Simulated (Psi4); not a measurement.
# CCSD/def2-SVP run of TiF4 (SMILES [F][Ti]([F])([F])[F])

Aim: the vertical ionisation energy of TiF4 at CCSD/def2-SVP, from 2 runs. 

The calculation is run with Psi4 1.11.

1 further run of the same task is left out (set aside as unsound or not needed).

## 1. Starting point

TiF4 has 5 atoms, charge 0, and is taken as a singlet. As SMILES, `[F][Ti]([F])([F])[F]`. The coordinates come from a PBE0-D4/def2-TZVP relaxation.

Bond lengths: F1–Ti2 1.740 Å, Ti2–F3 1.740 Å, Ti2–F4 1.740 Å, Ti2–F5 1.740 Å. Angles: F1–Ti2–F3 109.5°, F1–Ti2–F4 109.5°, F1–Ti2–F5 109.5°, F3–Ti2–F4 109.5°, F3–Ti2–F5 109.5°, F4–Ti2–F5 109.5°.

## 2. The energy at CCSD/def2-SVP

The input, job.inp:

```
memory 2200 mb

molecule geom {
  0 1
  F
  Ti 1 r2
  F 2 r3 1 a3
  F 2 r4 1 a4 3 d4
  F 2 r5 4 a5 1 d5

  r2 = 1.739525
  r3 = 1.739531
  a3 = 109.46771
  r4 = 1.739519
  a4 = 109.47046
  d4 = -120.00217
  r5 = 1.739518
  a5 = 109.4615
  d5 = 119.9992
  units angstrom
  symmetry c1
}

set globals {
  basis           def2-SVP
  puream          true
  e_convergence   1e-09
  d_convergence   1e-08
  scf_type        pk
  num_frozen_docc 9
}

E, wfn = energy("ccsd", return_wfn=True)
print_variables()
```

Run with:

```console
$ psi4 job.inp job.out -n 1
```

job.out:

```text
[...]
  Running in c1 symmetry.
[...]
  Nuclear repulsion =  331.469194435593749
[...]
  Multiplicity = 1
[...]
  Nalpha       = 29
  Nbeta        = 29
[...]
    Number of basis functions: 87
[...]
   @RHF iter   1: -1245.63189059428123   -1.82924e+00   1.04105e-02 DIIS/ADIIS
[...]
   @RHF iter  11: -1245.97989672958261   -5.22959e-12   3.98168e-09 DIIS
[...]
    Orbital Energies [Eh]
    ---------------------
    Doubly Occupied:
       1A   -183.654840     2A    -26.321504     3A    -26.321479
       4A    -26.321477     5A    -26.321477     6A    -21.827521
       7A    -18.201230     8A    -18.201230     9A    -18.201230
      10A     -3.168292    11A     -2.094693    12A     -2.094689
      13A     -2.094688    14A     -1.572035    15A     -1.552272
      16A     -1.552269    17A     -1.552265    18A     -0.728721
      19A     -0.728719    20A     -0.728711    21A     -0.716063
      22A     -0.716053    23A     -0.702632    24A     -0.681948
      25A     -0.681946    26A     -0.681945    27A     -0.663947
      28A     -0.663944    29A     -0.663943
[...]
  @RHF Final Energy: -1245.97989672958261
   => Energetics <=
    Nuclear Repulsion Energy =            331.4691944355937494
    One-Electron Energy =               -2376.0746548179067759
    Two-Electron Energy =                 798.6255636527307615
    Total Energy =                      -1245.9798967295823786
[...]
 Multipole Moments:
 ------------------------------------------------------------------------------------
     Multipole            Electronic (a.u.)      Nuclear  (a.u.)        Total (a.u.)
 ------------------------------------------------------------------------------------
 L = 1.  Multiply by 2.5417464519 to convert [e a0] to [Debye]
 Dipole X            :          0.0001401           -0.0000253            0.0001148
 Dipole Y            :         -0.0001729            0.0000352           -0.0001376
 Dipole Z            :         -0.0000036            0.0000014           -0.0000022
 Magnitude           :                                                    0.0001792
[...]
      * MP2 total energy                      = -1247.048338541583917
[...]
      * CCSD total energy                     = -1247.037858187919710
[...]
```

Wall time 47 s (1 thread of Intel Xeon Platinum 8259CL at 2.50GHz (Skylake/Cascade Lake), shared host); peak memory 0.52 GiB.

## 3. The doublet cation, same level

The input, run_ase.py:

```python
import numpy as np
from ase.calculators.psi4 import Psi4
from ase import Atoms

a = Atoms(['F', 'Ti', 'F', 'F', 'F'], positions=[
    [0.175050, -0.756690, 1.556510],
    [-0.000010, 0.000040, 0.000020],
    [-1.250130, 1.207040, 0.079520],
    [-0.427660, -1.200750, -1.183680],
    [1.502740, 0.750380, -0.452370],
])
calc = Psi4(atoms=a, method='ccsd', basis='def2-SVP', memory='2200MB', num_threads=1, charge=1, multiplicity=2, label='calc', reference='uhf')
calc.psi4.set_options({'puream': True, 'e_convergence': 1e-09, 'd_convergence': 1e-08, 'scf_type': 'pk', 'num_frozen_docc': 9, 'maxiter': 100})
a.calc = calc

print(f'energy: {a.get_potential_energy():.6f} eV')
```

Run with:

```console
$ python run_ase.py
```

calc.dat:

```text
[...]
  Running in c1 symmetry.
[...]
  Nuclear repulsion =  331.469148447918371
[...]
  Multiplicity = 2
[...]
  Nalpha       = 29
  Nbeta        = 28
[...]
    Number of basis functions: 87
[...]
   @UHF iter   1: -1245.05288190521128   -1.25040e+00   9.32071e-03 ADIIS/DIIS
[...]
   @UHF iter  40: -1245.41933786932850   -7.04858e-12   9.04101e-09 DIIS
[...]
   @S^2 Observed:                1.069441399E+00
[...]
    Orbital Energies [Eh]
    ---------------------
    Alpha Occupied:
       1A   -183.857027     2A    -26.767122     3A    -26.767106
       4A    -26.530542     5A    -26.530528     6A    -22.025750
       7A    -18.403620     8A    -18.397704     9A    -18.397441
      10A     -3.379856    11A     -2.319553    12A     -2.313346
      13A     -2.307564    14A     -2.003104    15A     -1.986948
      16A     -1.763188    17A     -1.754722    18A     -1.196818
      19A     -1.176504    20A     -1.125032    21A     -1.119018
      22A     -1.105853    23A     -1.103294    24A     -0.918222
      25A     -0.917081    26A     -0.892612    27A     -0.888661
      28A     -0.884130    29A     -0.868147
    Alpha Virtual:
[...]
  @UHF Final Energy: -1245.41933786932850
   => Energetics <=
    Nuclear Repulsion Energy =            331.4691484479183714
    One-Electron Energy =               -2360.3819811275625398
    Two-Electron Energy =                 783.4934948103157240
    Total Energy =                      -1245.4193378693285013
  UHF NO Occupations:
  HONO-2 :   27  A 1.9991272
  HONO-1 :   28  A 1.8290826
[...]
 Multipole Moments:
 ------------------------------------------------------------------------------------
     Multipole            Electronic (a.u.)      Nuclear  (a.u.)        Total (a.u.)
 ------------------------------------------------------------------------------------
 L = 1.  Multiply by 2.5417464519 to convert [e a0] to [Debye]
 Dipole X            :         -0.1976610            0.0000083           -0.1976527
 Dipole Y            :         -1.5313663           -0.0000372           -1.5314035
 Dipole Z            :          0.2918474           -0.0000207            0.2918267
 Magnitude           :                                                    1.5714408
[...]
      * MP2 total energy                      = -1246.440334357638449
[...]
      * CCSD total energy                     = -1246.472523707337359
```

Standard output:

```text
energy: -33918.245011 eV
```

It took 4.2 min on 1 thread of Intel Xeon Platinum 8259CL at 2.50GHz (Skylake/Cascade Lake), shared host; peak memory 0.64 GiB.

## 4. What came out

At CCSD/def2-SVP, 9 core orbitals frozen:

| quantity | value |
| --- | --- |
| singlet TiF4: total energy | -1247.03786 Eh |
| singlet TiF4: HOMO energy (Hartree–Fock orbitals) | -18.07 eV |
| singlet TiF4: LUMO energy (Hartree–Fock orbitals) | 0.74 eV |
| singlet TiF4: HOMO–LUMO gap (Hartree–Fock orbitals) | 18.81 eV |
| singlet TiF4: correlation energy (9 core orbitals frozen) | -1058.0 mEh |
| singlet TiF4: T1 diagnostic | 0.022 |
| doublet cation: total energy | -1246.47252 Eh |
| doublet cation: HOMO energy (Hartree–Fock orbitals) (highest over α and β) | -21.14 eV |
| doublet cation: LUMO energy (Hartree–Fock orbitals) (lowest over α and β) | -12.05 eV |
| doublet cation: correlation energy (9 core orbitals frozen) | -1053.2 mEh |
| doublet cation: ⟨S²⟩ of the reference determinant | 1.069 |
| doublet cation: T1 diagnostic | 0.068 |
| vertical ionisation energy (to the doublet cation) | 15.384 eV |

**Reading.** The vertical ionisation energy comes to 15.38 eV (1484 kJ/mol). ⟨S²⟩ (doublet cation) is 1.07 where a pure doublet has 0.75: the reference is spin-contaminated. The T1 diagnostic (doublet cation) of 0.068 is above the customary mark for such species, so a single reference may not serve.
